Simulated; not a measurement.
# YSF: a trial structure relaxed, part 2 of 3

Aim: relax YSF from this start, RbAuS type (Cmcm, No. 63), and see where it ends.

DFT PBE, scalar-relativistic, plane waves, PAW. The steps go on from the part before.

## (3) A loose first relaxation

Contents of input.yaml:

```yaml
crystal:
  lattice:
    - [2.7641210286, -3.380313094, 0.0]
    - [2.7641210286, 3.380313094, 0.0]
    - [0.0, 0.0, 5.4924363021]
  atoms:
    - { symbol: "Y", position: [0.6247, 0.3753, 0.25] }
    - { symbol: "Y", position: [0.3753, 0.6247, 0.75] }
    - { symbol: S, position: [0.0, 0.0, 0.0] }
    - { symbol: S, position: [0.0, 0.0, 0.5] }
    - { symbol: F, position: [0.2, 0.8, 0.25] }
    - { symbol: F, position: [0.8, 0.2, 0.75] }
basis:
  ecutwfc: 420
kpoints:
  mp_grid: { grid: [4, 4, 4] }
hamiltonian:
  xc: pbe
scf:
  occupations: { method: gaussian, width: 0.1 }
  lower_state_search: "off"
output:
  forces: true
  stress: true
  eigenvalues: true
relax:
  adjacent_minimum: "off"
  f_tol: 0.04
  max_steps: 70
  cell: { stress_tol: 0.4 }
```

Run with:

```sh
$ dft run input.yaml --threads 1 --pin off --max-ram 2560MiB --backend cpu --events-out ev --progress --plain --runs-dir out
```

Standard output:

```text
Warning: RAYON_NUM_THREADS=1 ignored (pool sized by the plan → 1); use --threads N
Engine: dft, aarch64-unknown-linux-gnu
Pseudopotentials: kind: paw
Pseudopotential: Y, paw, valence charge 11, recommended cutoff 420 eV (normal), Y.paw
Pseudopotential: S, paw, valence charge 6, recommended cutoff 420 eV (normal), S.paw
Pseudopotential: F, paw, valence charge 7, recommended cutoff 420 eV (normal), F.paw
Functional definition: PBE
  parameter kappa = 0.804
  parameter beta = 0.06672455060314922
  exchange = pbe_x(kappa = kappa, mu = beta*pi^2/3)
  correlation = pbe_c(beta = beta)
Crystal: 6 atoms, lattice volume = 102.638 Å³
Basis set: ecut = 420 eV, 2009 PW (Γ), exchange–correlation on 60×60×80 points (8 copies of the dense FFT grid, shifted against one another)
Bands: 30, of which v1, the nominal top of the filled ones, is band 24 counted from 1 (23 counted from 0)
Symmetry: 8 space group operations
Space group: Cmcm (ITA 63), of the structure as read, at distance tolerance 4.7e-5 Å
k-points: 21 of 64
Non-local potential: Y, projectors of the file, l = 0: 3, l = 1: 2, l = 2: 2, l = 3: 1
Non-local potential: S, projectors of the file, l = 0: 2, l = 1: 2, l = 2: 2
Non-local potential: F, projectors of the file, l = 0: 2, l = 1: 2, l = 2: 1
PAW form: soft (Blöchl's): semilocal exchange-correlation on the pseudo side does not see the compensation charge
PAW one-centre angular grid: Y, 590 points (default); XC on 64 Gauss nodes
PAW one-centre angular grid: S, 110 points (default); XC on 64 Gauss nodes
PAW one-centre angular grid: F, 110 points (default); XC on 64 Gauss nodes
Initial density: superposition of atomic densities (neutral atoms: chi_scale 0, normalization atom), corrected by the library's trained network
Initial wavefunctions: pseudopotential atomic-orbital guess
Functional: x = pbe(κ = 0.804, μ = 0.2195149727645171), c = pbe(β = 0.06672455060314922)
SCF iter   1: F=—  HF=-11116.473130 eV  |F-HF|=—  |Δ(HF+E_count)|=         —  Δρ=1.14e-2  dr2=1.23e-1  ethr=1.77e-3  ⟨swp⟩=5.4  Hψ=2665  notcnv=0
preconditioner: auto → Kerker (q_TF=auto, 2.404 Å⁻¹)  [metal: Δε(μ)=0.036 eV  Ē_g=8.279 eV  σ=0.100 eV  W_gap=0.20  n_scr=24 (ndim 8)  ℏωp=19.4 eV  f_vac=0.000  D(μ)=4.29/eV (n_scr^D=36)]
SCF iter   2: F=—  HF=-11116.456109 eV  |F-HF|=—  |Δ(HF+E_count)|=   1.70e-2  Δρ=5.20e-3  dr2=1.46e-2  ethr=2.57e-4  ⟨swp⟩=2.0  Hψ=1134  notcnv=0  defer=10
SCF iter   3: F=—  HF=-11116.455503 eV  |F-HF|=—  |Δ(HF+E_count)|=   6.07e-4  Δρ=2.45e-3  dr2=5.04e-3  ethr=3.05e-5  ⟨swp⟩=2.0  Hψ=806  notcnv=0  defer=10
SCF iter   4: F=—  HF=-11116.456190 eV  |F-HF|=—  |Δ(HF+E_count)|=   6.88e-4  Δρ=9.33e-4  dr2=9.05e-4  ethr=1.05e-5  ⟨swp⟩=2.4  Hψ=1000  notcnv=0  defer=10
SCF iter   5: F=—  HF=-11116.456276 eV  |F-HF|=—  |Δ(HF+E_count)|=   8.56e-5  Δρ=2.07e-4  dr2=6.45e-5  ethr=1.88e-6  ⟨swp⟩=2.5  Hψ=959  notcnv=0  defer=10
SCF iter   6: F=—  HF=-11116.456497 eV  |F-HF|=—  |Δ(HF+E_count)|=   2.21e-4  Δρ=4.40e-5  dr2=2.33e-6  ethr=1.34e-7  ⟨swp⟩=3.0  Hψ=1120  notcnv=0  defer=10
SCF iter   7: F=-11116.456497 eV  HF=-11116.456497 eV  |F-HF|=7.86e-9  |Δ(HF+E_count)|=   5.46e-7  Δρ=9.06e-6  dr2=8.03e-8  ethr=2.08e-10  ⟨swp⟩=6.4  Hψ=2920  notcnv=0
SCF 1 converged in 7 iterations: F = -11116.456497 eV  dr2 = 8.03e-8
relax step   1: F+E_penalty+E_count = -11116.45649736 eV  Δ(F+E_penalty+E_count) = +0.000e0 eV  max|allowed force component| = 5.033e0 eV/Å  Δτ_max = 0.0000 Å  P = +14.952 GPa  Ω = 102.638 Å³  (7 SCF iters, dr2 threshold 1.00e-7 eV, accepted)
Crystal: 6 atoms, lattice volume = 104.692 Å³
Basis set: ecut = 420 eV, 2041 PW (Γ), exchange–correlation on 60×60×80 points (8 copies of the dense FFT grid, shifted against one another)
Initial density: handed on by an earlier stage of this run
Initial wavefunctions: those handed on with the density
SCF iter   1: F=—  HF=-11119.332932 eV  |F-HF|=—  |Δ(HF+E_count)|=         —  Δρ=4.29e-2  dr2=4.11e0  ethr=3.10e-3  ⟨swp⟩=7.6  Hψ=2958  notcnv=0
preconditioner: auto → Kerker (q_TF=auto, 2.396 Å⁻¹)  [metal: Δε(μ)=0.065 eV  Ē_g=8.410 eV  σ=0.100 eV  W_gap=0.33  n_scr=24 (ndim 8)  ℏωp=19.2 eV  f_vac=0.000  D(μ)=3.48/eV (n_scr^D=24)]
SCF iter   2: F=—  HF=-11118.715855 eV  |F-HF|=—  |Δ(HF+E_count)|=   6.17e-1  Δρ=1.71e-2  dr2=2.36e-1  ethr=3.10e-3  ⟨swp⟩=2.2  Hψ=1123  notcnv=0  defer=12
SCF iter   3: F=—  HF=-11118.659688 eV  |F-HF|=—  |Δ(HF+E_count)|=   5.62e-2  Δρ=6.58e-3  dr2=8.49e-2  ethr=4.92e-4  ⟨swp⟩=2.1  Hψ=1159  notcnv=0  defer=12
SCF iter   4: F=—  HF=-11118.640374 eV  |F-HF|=—  |Δ(HF+E_count)|=   1.93e-2  Δρ=3.22e-3  dr2=1.14e-2  ethr=1.77e-4  ⟨swp⟩=2.0  Hψ=786  notcnv=0  defer=12
SCF iter   5: F=—  HF=-11118.637802 eV  |F-HF|=—  |Δ(HF+E_count)|=   2.57e-3  Δρ=8.62e-4  dr2=4.73e-4  ethr=2.37e-5  ⟨swp⟩=2.4  Hψ=1118  notcnv=0  defer=12
SCF iter   6: F=—  HF=-11118.638223 eV  |F-HF|=—  |Δ(HF+E_count)|=   4.21e-4  Δρ=1.68e-4  dr2=3.15e-5  ethr=9.85e-7  ⟨swp⟩=2.5  Hψ=1099  notcnv=0  defer=12
SCF iter   7: F=—  HF=-11118.638231 eV  |F-HF|=—  |Δ(HF+E_count)|=   8.64e-6  Δρ=3.73e-5  dr2=1.80e-6  ethr=6.55e-8  ⟨swp⟩=2.0  Hψ=859  notcnv=0  defer=12
SCF iter   8: F=-11118.638232 eV  HF=-11118.638232 eV  |F-HF|=9.02e-9  |Δ(HF+E_count)|=   4.19e-7  Δρ=8.02e-6  dr2=7.32e-8  ethr=1.25e-9  ⟨swp⟩=7.8  Hψ=2603  notcnv=0
SCF 2 converged in 8 iterations: F = -11118.638232 eV  dr2 = 7.32e-8
relax step   2: F+E_penalty+E_count = -11118.63823159 eV  Δ(F+E_penalty+E_count) = -2.182e0 eV  max|allowed force component| = 5.078e0 eV/Å  Δτ_max = 0.0853 Å  P = +9.349 GPa  Ω = 104.692 Å³  energy of the carried Pulay correction = -2.781e-3 eV  (8 SCF iters, dr2 threshold 6.00e-7 eV, accepted)
Crystal: 6 atoms, lattice volume = 105.260 Å³
SCF iter   1: F=—  HF=-11123.180213 eV  |F-HF|=—  |Δ(HF+E_count)|=         —  Δρ=5.72e-2  dr2=6.61e0  ethr=3.10e-3  ⟨swp⟩=7.5  Hψ=2978  notcnv=0
preconditioner: auto → Resta (q_TF=auto, 2.394 Å⁻¹)  ε∞=6.5  [insulator: Δε(μ)=0.126 eV  Ē_g=8.199 eV  σ=0.100 eV  W_gap=0.63  n_scr=22 (ndim 8)  ℏωp=19.2 eV  f_vac=0.000  D(μ)=0.28/eV (n_scr^D=0)  ε∞_Penn≈6.5]
SCF iter   2: F=—  HF=-11121.867889 eV  |F-HF|=—  |Δ(HF+E_count)|=    1.31e0  Δρ=2.35e-2  dr2=3.93e-1  ethr=3.10e-3  ⟨swp⟩=2.9  Hψ=1204  notcnv=0  defer=32
preconditioner: auto → Kerker (q_TF=auto, 2.394 Å⁻¹)  [metal: Δε(μ)=0.050 eV  Ē_g=7.422 eV  σ=0.100 eV  W_gap=0.27  n_scr=22 (ndim 8)  ℏωp=19.2 eV  f_vac=0.000  D(μ)=4.90/eV (n_scr^D=40)]
SCF iter   3: F=—  HF=-11121.775354 eV  |F-HF|=—  |Δ(HF+E_count)|=   9.25e-2  Δρ=9.87e-3  dr2=1.44e-1  ethr=8.18e-4  ⟨swp⟩=2.0  Hψ=966  notcnv=0  defer=32
SCF iter   4: F=—  HF=-11121.740388 eV  |F-HF|=—  |Δ(HF+E_count)|=   3.50e-2  Δρ=4.76e-3  dr2=1.96e-2  ethr=3.00e-4  ⟨swp⟩=2.3  Hψ=949  notcnv=0  defer=24
SCF iter   5: F=—  HF=-11121.735708 eV  |F-HF|=—  |Δ(HF+E_count)|=   4.68e-3  Δρ=1.35e-3  dr2=1.40e-3  ethr=4.09e-5  ⟨swp⟩=2.5  Hψ=1098  notcnv=0  defer=14
SCF iter   6: F=—  HF=-11121.735789 eV  |F-HF|=—  |Δ(HF+E_count)|=   8.07e-5  Δρ=2.48e-4  dr2=6.99e-5  ethr=2.93e-6  ⟨swp⟩=2.4  Hψ=1072  notcnv=0  defer=12
SCF iter   7: F=—  HF=-11121.736169 eV  |F-HF|=—  |Δ(HF+E_count)|=   3.80e-4  Δρ=6.08e-5  dr2=7.00e-6  ethr=1.46e-7  ⟨swp⟩=2.0  Hψ=883  notcnv=0  defer=12
SCF iter   8: F=-11121.736169 eV  HF=-11121.736169 eV  |F-HF|=2.97e-8  |Δ(HF+E_count)|=   2.67e-7  Δρ=1.17e-5  dr2=1.63e-7  ethr=1.25e-9  ⟨swp⟩=6.7  Hψ=2866  notcnv=0
the search or the solves at the SCF's close seem to have found levels that the self-consistency loop had missed (the run counts 1). By its estimate they hold under 1e-12 electrons; where the run keeps them, the occupations were computed again with them
SCF 3 converged in 8 iterations: F = -11121.736169 eV  dr2 = 1.63e-7
relax step   3: F+E_penalty+E_count = -11121.73616901 eV  Δ(F+E_penalty+E_count) = -3.098e0 eV  max|allowed force component| = 5.197e0 eV/Å  Δτ_max = 0.1947 Å  P = +3.086 GPa  Ω = 105.260 Å³  energy of the carried Pulay correction = -3.541e-3 eV  (8 SCF iters, dr2 threshold 6.00e-7 eV, accepted)
[... from here on, the SCF cycles and remarks between the steps are left out ...]
relax step   4: F+E_penalty+E_count = -11124.61348735 eV  Δ(F+E_penalty+E_count) = -2.877e0 eV  max|allowed force component| = 4.435e0 eV/Å  Δτ_max = 0.1979 Å  P = -1.247 GPa  Ω = 104.364 Å³  energy of the carried Pulay correction = -2.341e-3 eV  (9 SCF iters, dr2 threshold 6.00e-7 eV, accepted)
relax step   5: F+E_penalty+E_count = -11127.02372813 eV  Δ(F+E_penalty+E_count) = -2.410e0 eV  max|allowed force component| = 2.733e0 eV/Å  Δτ_max = 0.1962 Å  P = -2.027 GPa  Ω = 101.607 Å³  energy of the carried Pulay correction = +1.418e-3 eV  (8 SCF iters, dr2 threshold 6.00e-7 eV, accepted)
relax step   6: F+E_penalty+E_count = -11128.45373414 eV  Δ(F+E_penalty+E_count) = -1.430e0 eV  max|allowed force component| = 1.030e0 eV/Å  Δτ_max = 0.1528 Å  P = +0.730 GPa  Ω = 97.977 Å³  energy of the carried Pulay correction = +6.523e-3 eV  (7 SCF iters, dr2 threshold 6.00e-7 eV, accepted)
relax step   7: F+E_penalty+E_count = -11129.13589347 eV  Δ(F+E_penalty+E_count) = -6.822e-1 eV  max|allowed force component| = 6.694e-1 eV/Å  Δτ_max = 0.0877 Å  P = +3.997 GPa  Ω = 94.896 Å³  energy of the carried Pulay correction = +1.101e-2 eV  (6 SCF iters, dr2 threshold 6.00e-7 eV, accepted)
relax step   8: F+E_penalty+E_count = -11129.46131613 eV  Δ(F+E_penalty+E_count) = -3.254e-1 eV  max|allowed force component| = 1.447e-1 eV/Å  Δτ_max = 0.0755 Å  P = +5.863 GPa  Ω = 92.970 Å³  energy of the carried Pulay correction = +1.388e-2 eV  (6 SCF iters, dr2 threshold 6.00e-7 eV, accepted)
relax step   9: F+E_penalty+E_count = -11129.54133699 eV  Δ(F+E_penalty+E_count) = -8.002e-2 eV  max|allowed force component| = 1.213e-2 eV/Å  Δτ_max = 0.0185 Å  P = -0.766 GPa  Ω = 97.119 Å³  energy of the carried Pulay correction = +7.757e-3 eV  (6 SCF iters, dr2 threshold 6.00e-7 eV, accepted)
relax step  10: F+E_penalty+E_count = -11129.54855088 eV  Δ(F+E_penalty+E_count) = -7.214e-3 eV  max|allowed force component| = 3.771e-3 eV/Å  Δτ_max = 0.0040 Å  P = +0.124 GPa  Ω = 96.620 Å³  energy of the carried Pulay correction = +8.480e-3 eV  (5 SCF iters, dr2 threshold 6.00e-7 eV, accepted)
relax step  11: F+E_penalty+E_count = -11129.97485179 eV  Δ(F+E_penalty+E_count) = -4.263e-1 eV  max|allowed force component| = 6.118e-3 eV/Å  Δτ_max = 0.0000 Å  P = +4.250 GPa  Ω = 96.620 Å³  stress off target by 1.09e1 GPa  SCF on the basis re-selected at this cell (its energy is not comparable with the rows above)  (7 SCF iters)
relax step  12: F+E_penalty+E_count = -11130.16498684 eV  Δ(F+E_penalty+E_count) = -1.901e-1 eV  max|allowed force component| = 4.343e-4 eV/Å  Δτ_max = 0.0065 Å  P = +2.282 GPa  Ω = 98.939 Å³  energy of the carried Pulay correction = -3.949e-3 eV  (6 SCF iters, dr2 threshold 6.00e-7 eV, accepted)
relax step  13: F+E_penalty+E_count = -11130.23312094 eV  Δ(F+E_penalty+E_count) = -6.813e-2 eV  max|allowed force component| = 8.507e-3 eV/Å  Δτ_max = 0.0072 Å  P = +0.434 GPa  Ω = 101.253 Å³  energy of the carried Pulay correction = -7.811e-3 eV  (6 SCF iters, dr2 threshold 6.00e-7 eV, accepted)
relax step  14: F+E_penalty+E_count = -11130.23322928 eV  Δ(F+E_penalty+E_count) = -1.083e-4 eV  max|allowed force component| = 1.532e-2 eV/Å  Δτ_max = 0.0020 Å  P = -0.076 GPa  Ω = 101.773 Å³  energy of the carried Pulay correction = -8.604e-3 eV  (5 SCF iters, dr2 threshold 6.00e-7 eV, accepted)
relax step  15: F+E_penalty+E_count = -11130.25985085 eV  Δ(F+E_penalty+E_count) = -2.662e-2 eV  max|allowed force component| = 1.541e-2 eV/Å  Δτ_max = 0.0000 Å  P = +0.336 GPa  Ω = 101.773 Å³  stress off target by 9.36e-1 GPa  SCF on the basis re-selected at this cell (its energy is not comparable with the rows above)  (5 SCF iters)
relax step  16: F+E_penalty+E_count = -11130.26110131 eV  Δ(F+E_penalty+E_count) = -1.250e-3 eV  max|allowed force component| = 1.153e-3 eV/Å  Δτ_max = 0.0030 Å  P = +0.008 GPa  Ω = 102.261 Å³  energy of the carried Pulay correction = -8.237e-4 eV  (5 SCF iters, dr2 threshold 6.00e-7 eV, accepted)
iter 1 solved again at ethr=5.16e-9 eV; its pass at ethr=3.10e-3 eV (dr2=2.48e-6 eV) is discarded
SCF iter   1: F=—  HF=-11130.261626 eV  |F-HF|=—  |Δ(HF+E_count)|=         —  Δρ=5.45e-5  dr2=4.17e-7  ethr=5.16e-9  ⟨swp⟩=4.0  Hψ=4719  notcnv=0
preconditioner: auto → Resta (q_TF=auto, 2.405 Å⁻¹)  ε∞=3.5  [insulator: Δε(μ)=2.133 eV  Ē_g=15.368 eV  σ=0.100 eV  W_gap=1.00  n_scr=22 (ndim 8)  ℏωp=24.4 eV  f_vac=0.000  D(μ)=0.00/eV (n_scr^D=0)  ε∞_Penn≈3.5]
SCF iter   2: F=—  HF=-11130.262042 eV  |F-HF|=—  |Δ(HF+E_count)|=   4.16e-4  Δρ=2.80e-5  dr2=1.07e-7  ethr=8.69e-10  ⟨swp⟩=2.0  Hψ=1133  notcnv=0
SCF iter   3: F=—  HF=-11130.262042 eV  |F-HF|=—  |Δ(HF+E_count)|=   3.08e-7  Δρ=7.77e-6  dr2=3.96e-8  ethr=2.23e-10  ⟨swp⟩=2.0  Hψ=1071  notcnv=0
SCF iter   4: F=-11130.262042 eV  HF=-11130.262042 eV  |F-HF|=1.96e-9  |Δ(HF+E_count)|=   7.38e-9  Δρ=1.82e-6  dr2=1.14e-9  ethr=8.00e-12  ⟨swp⟩=3.3  Hψ=2517  notcnv=0
SCF 17 converged in 4 iterations: F = -11130.262042 eV  dr2 = 1.14e-9
relax step  17: F+E_penalty+E_count = -11130.26204219 eV  Δ(F+E_penalty+E_count) = -9.409e-4 eV  max|allowed force component| = 1.124e-3 eV/Å  Δτ_max = 0.0000 Å  P = +0.015 GPa  Ω = 102.261 Å³  stress off target by 4.26e-2 GPa  SCF on the basis re-selected at this cell (its energy is not comparable with the rows above)  (4 SCF iters)
basis re-selected at this cell: Δ(F+E_penalty+E_count) = -9.409e-4 eV, ΔP = +0.007 GPa vs the last step (what re-selecting the basis moved, of the pressure what is left beyond the Pulay correction that the steps carried, after the strain that the cell walked since its last selection, with what the two solves' SCF thresholds leave and, on support functions, any second-order correction that the steps lacked; it is no measure of the basis error at this ecutwfc). This SCF's stress stands 4.26e-2 GPa from its target on what of the cell is left free (relax.cell.stress_tol is 4.00e-1 GPa) and its largest allowed force component is 1.12e-3 eV/Å (relax.f_tol is 4.00e-2 eV/Å): within both
SCF converged after 4 iterations
Free energy (F): -11130.262042 eV
Harris-Foulkes:  -11130.262042 eV  (|F-HF|=1.96e-9)
Internal energy: -11130.262042 eV  (E = F + TS)
E sigma→0 (E₀):  -11130.262042 eV
Fermi energy:    9.763592 eV
--- Per-component energies (eV) ---
  E_band       = -231.082763
  E_kinetic    = 1238.124783
  E_local      = -2499.488059  (includes V_loc(G=0)·N_el)
  E_nonlocal   = 301.809380
  E_hartree    = 879.560939
  E_xc         = -704.197508
  E_vxc        = -782.533632  (∫ρ·V_xc dr)
  E_paw        = -7252.198029  (= ΣΔE_a)
  E_vpaw       = -248.121910  (= ΣTr[D̂ρ^β])
  E_aug_tail   = 0.004151  (compensation charges beyond the density's cutoff)
  E_ewald      = -3093.877698
  E_smearing   = -0.000000  (= −TS)
  E_closure    = -0.000000  (closes the sum)
  Σ components = -11130.262042   (vs F -11130.262042, Δ=0.00e0)
--- Forces (eV/Å), atoms counted from 1 ---
  atom   1  Y     -0.00000000     0.00112369     0.00000000
  atom   2  Y      0.00000000    -0.00112369     0.00000000
  atom   3  S     -0.00000000     0.00000000    -0.00000000
  atom   4  S      0.00000000    -0.00000000     0.00000000
  atom   5  F      0.00000000     0.00021396    -0.00000000
  atom   6  F     -0.00000000    -0.00021396     0.00000000
  max |Σ_I F_I| component: 6.94e-18 eV/Å
--- Stress (GPa, compression-positive) ---
        0.011474       0.000000      -0.000000
        0.000000      -0.010049       0.000000
       -0.000000       0.000000       0.042617
  P = ⅓ Tr σ = 0.0147 GPa (0.147 kbar)
--- Band table (eV; the first three rows and the last of 21) ---
  k-point 0: bands = ["-33.2701", "-33.2660", "-14.8480", "-14.8370", "-13.2990", "-13.1911", "-13.1668", "-13.1667", "-13.1615", "-13.1615", "-2.6025", "-2.1971", "2.7993", "2.7994", "2.8986", "2.8988", "3.9104", "4.3934", "5.7939", "8.1345", "8.1356", "8.5537", "8.5547", "8.6969", "10.8303", "11.9559", "11.9562", "13.2917", "14.1631", "14.1741"]
  k-point 1: bands = ["-33.2695", "-33.2666", "-14.8467", "-14.8389", "-13.2830", "-13.2067", "-13.1660", "-13.1660", "-13.1623", "-13.1622", "-2.5470", "-2.2607", "2.8129", "2.8131", "2.8831", "2.8833", "3.9458", "4.2549", "6.1936", "8.1374", "8.1928", "8.1939", "8.4879", "8.4889", "11.1718", "12.1847", "12.1849", "12.7997", "13.6410", "13.6411"]
  k-point 2: bands = ["-33.2681", "-33.2681", "-14.8431", "-14.8431", "-13.2447", "-13.2447", "-13.1641", "-13.1641", "-13.1641", "-13.1641", "-2.4079", "-2.4079", "2.8468", "2.8468", "2.8470", "2.8470", "4.0604", "4.0604", "7.1005", "7.1005", "8.3368", "8.3368", "8.3378", "8.3378", "11.9192", "11.9192", "12.8094", "12.8094", "12.8095", "12.8095"]
  k-point 20: bands = ["-33.2449", "-33.2449", "-15.6511", "-15.6511", "-13.2344", "-13.2344", "-13.1973", "-13.1973", "-12.3298", "-12.3298", "-2.1316", "-2.1316", "3.0094", "3.0094", "3.5036", "3.5036", "3.5305", "3.5305", "6.8182", "6.8182", "7.1884", "7.1884", "7.5891", "7.5891", "12.7136", "12.7136", "13.2398", "13.2398", "13.8565", "13.8565"]
--- Relaxed structure (14 steps of the walk, 14 accepted, 3 SCFs on fresh bases) ---
  F+E_penalty+E_count = -11130.26204219 eV   max|allowed force component| = 1.124e-3 eV/Å   (the final SCF, on the basis selected at the relaxed cell)
  cell:  # Å, volume = 102.2611 Å³
    - [1.9703404420944937, -3.4132271784548505, -1.4892707983100082e-17]
    - [1.9703404420944937, 3.4132271784548505, -1.48927079831001e-17]
    - [-2.959249942987586e-17, -1.6323264963036245e-32, 7.602806111048613]
  atoms:
    - { symbol: Y, position: [0.666692573376569, 0.33330742662343105, 0.24999999999999997] }
    - { symbol: Y, position: [0.3333074266234311, 0.666692573376569, 0.7499999999999999] }
    - { symbol: S, position: [9.836031662837672e-19, -9.836031662837691e-19, 1.680204158822393e-35] }
    - { symbol: S, position: [9.836031662837676e-19, -9.836031662837683e-19, 0.49999999999999994] }
    - { symbol: F, position: [0.33335192064957675, 0.6666480793504233, 0.24999999999999997] }
    - { symbol: F, position: [0.6666480793504233, 0.33335192064957675, 0.7499999999999999] }
```

Wall time 72 s (1 thread of Arm Neoverse V1, shared host); peak memory 0.38 GiB.

Relaxation path:

```
step  E - E(step 1) (eV/cell)  largest force component (eV/Å)  pressure (GPa)  volume (Å³)
   1                   0.0000                          5.0325           14.95       102.64
   2                  -2.1817                          5.0782            9.35       104.69
   3                  -5.2797                          5.1969            3.09       105.26
   4                  -8.1570                          4.4347           -1.25       104.36
   5                 -10.5672                          2.7334           -2.03       101.61
   6                 -11.9972                          1.0298            0.73        97.98
   7                 -12.6794                          0.6694            4.00        94.90
   8                 -13.0048                          0.1447            5.86        92.97
   9                 -13.0848                          0.0121           -0.77        97.12
  10                 -13.0921                          0.0038            0.12        96.62
  11                 -13.5184                          0.0061            4.25        96.62
  12                 -13.7085                          0.0004            2.28        98.94
  13                 -13.7766                          0.0085            0.43       101.25
  14                 -13.7767                          0.0153           -0.08       101.77
  15                 -13.8034                          0.0154            0.34       101.77
  16                 -13.8046                          0.0012            0.01       102.26
  17                 -13.8055                          0.0011            0.01       102.26
```

Step 1 is the start. Steps 11, 15, 17 each repeat the geometry before them on a plane-wave basis chosen anew, so the energy can jump there without any move.

Lengths and angles in the start's conventional setting:

|  | before | after | change |
| --- | --- | --- | --- |
| a (Å) | 5.528 | 3.941 | -28.7 % |
| b (Å) | 6.761 | 6.826 | +1.0 % |
| c (Å) | 5.492 | 7.603 | +38.4 % |
| volume (Å³/atom) | 17.11 | 17.04 | -0.4 % |
| shortest distance (Å) | 1.927 | 2.275 | +18.1 % |
| space group (0.01 Å) | Cmcm | P6_3/mmc | changed |

[end of part 2 of 3]
